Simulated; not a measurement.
Debugging a single point in a Gaussian basis of CH3AlBrClSi, SMILES Cl[Si]1(Br)[CH2][AlH]1 (the Python package of the program (0.2.0)).

The script reads `ch3albrclsi.xyz`:
```text
8

Cl   -1.23230   -1.76130    1.69290
Si    0.18240   -0.98240    0.38010
Br    2.26630   -1.71540    0.64810
C     0.19060    0.89150    0.28720
Al   -0.40450    0.32930   -1.54510
H    -0.69650    1.34710    0.89540
H     1.13850    1.36700    0.37180
H    -1.35240    0.46710   -2.78630
```

`energy.py`:
```python
"""Single point of CH3AlBrClSi."""

from pathlib import Path

import dft as az
import numpy as np
import pandas as pd

BASIS = "def2-SVP"
XC = "hf"

geometry = az.Crystal.molecule_from_extxyz("ch3albrclsi.xyz")

setup = geometry.calculation()
setup = setup.basis(gaussian=BASIS)
setup = setup.functional(XC)
setup = setup
setup = setup.orbitals()
out = setup.run(runs_dir="out")
data = out.report

print("reference energy %16.6f eV" % data["reference_energy_ev"])
print("total energy     %16.6f eV" % data["free_energy_ev"])
print("occupied (up, down):", data["n_occupied"], " virtual:", data["n_virtual"], " frozen:", data["n_frozen"])

field = data["mean_field"]
print("<S^2> =", round(abs(field["state"]["spin_squared"]), 4), " relativity:", field["relativity"])
print("passes:", field["passes"])
if "symmetry" in field:
    print("occupied orbitals by irrep:", field["symmetry"]["occupied"])

symbols = [site.symbol for site in geometry.cartesian_sites]
forces = np.array(data["forces_ev_ang"])
print("largest force", round(float(np.linalg.norm(forces, axis=1).max()), 4), "eV/A, rms", round(float(np.sqrt((forces ** 2).mean())), 4))

charges = data["charge_distribution"]
table = pd.DataFrame({"atom": symbols, "mulliken": charges["mulliken_charges_e"], "lowdin": charges["lowdin_charges_e"]})
print(table.round(3).to_string())
print("dipole (e A):", np.round(charges["dipole_moment_e_ang"], 4) + 0.0)

lines = Path(data["orbitals_path"]).read_text().splitlines()
field_of = lambda key: [line.split("=")[1].strip() for line in lines if line.startswith(key)]
orbitals = [(27.211386 * float(e), s, float(n)) for e, s, n in zip(field_of("Ene="), field_of("Spin="), field_of("Occup="))]
homo = max(e for e, _, n in orbitals if n > 0.5)
lumo = min(e for e, _, n in orbitals if n < 0.5)
print(f"HOMO {homo:.3f} eV, LUMO {lumo:.3f} eV, gap {lumo - homo:.3f} eV")
```

```console
$ python energy.py
reference energy    -98008.629428 eV
total energy        -98008.629428 eV
occupied (up, down): [44, 44]  virtual: [71, 71]  frozen: 0
<S^2> = 0.0  relativity: none
passes: {'evaluations': 12, 'products': 27}
occupied orbitals by irrep: [{'A': 44}, {'A': 44}]
Traceback (most recent call last):
  File "energy.py", line 33, in <module>
    forces = np.array(data["forces_ev_ang"])
                      ~~~~^^^^^^^^^^^^^^^^^
KeyError: 'forces_ev_ang'
$ echo $?
1
```

Find the fault and give the corrected script.

The fault: the script reads a product that it never asked for. The correction:

```diff
--- before
+++ after
@@ -16,3 +16,3 @@
 setup = setup.functional(XC)
-setup = setup
+setup = setup.forces()
 setup = setup.orbitals()
```

With that change:

```console
$ python energy.py
reference energy    -98008.629428 eV
total energy        -98008.629428 eV
occupied (up, down): [44, 44]  virtual: [71, 71]  frozen: 0
<S^2> = 0.0  relativity: none
passes: {'evaluations': 12, 'products': 27}
occupied orbitals by irrep: [{'A': 44}, {'A': 44}]
largest force 2.8703 eV/A, rms 0.9123
  atom  mulliken  lowdin
0   Cl    -0.332   0.022
1   Si     0.523  -0.042
2   Br    -0.347   0.000
3    C    -0.633  -0.313
4   Al     0.739   0.374
5    H     0.119   0.066
6    H     0.104   0.014
7    H    -0.173  -0.121
dipole (e A): [-0.0499  0.6227 -0.5861]
HOMO -8.025 eV, LUMO 0.228 eV, gap 8.253 eV
```

Reading the output:
- Total energies depend on the basis set; only differences at equal settings carry meaning.
- The geometry is a force-field or estimated start, not a minimum of this method, and the basis set is short of its limit.
- The Löwdin charges here are taken after orthogonalising the functions within each atom; they differ from plain Löwdin charges, and their signs can be unphysical.
- Levels such as HOMO and LUMO are orbital energies: in Hartree-Fock the gap is too wide and the LUMO hangs on the basis.
- Run time: 4.5 s on 1 thread of Arm Neoverse V1, on a shared host, peak memory 0.36 GiB.

(A comment or docstring line of the script was reworded after the run, the code is as it ran; lines on the test bed's own set-up are left out of the output.)
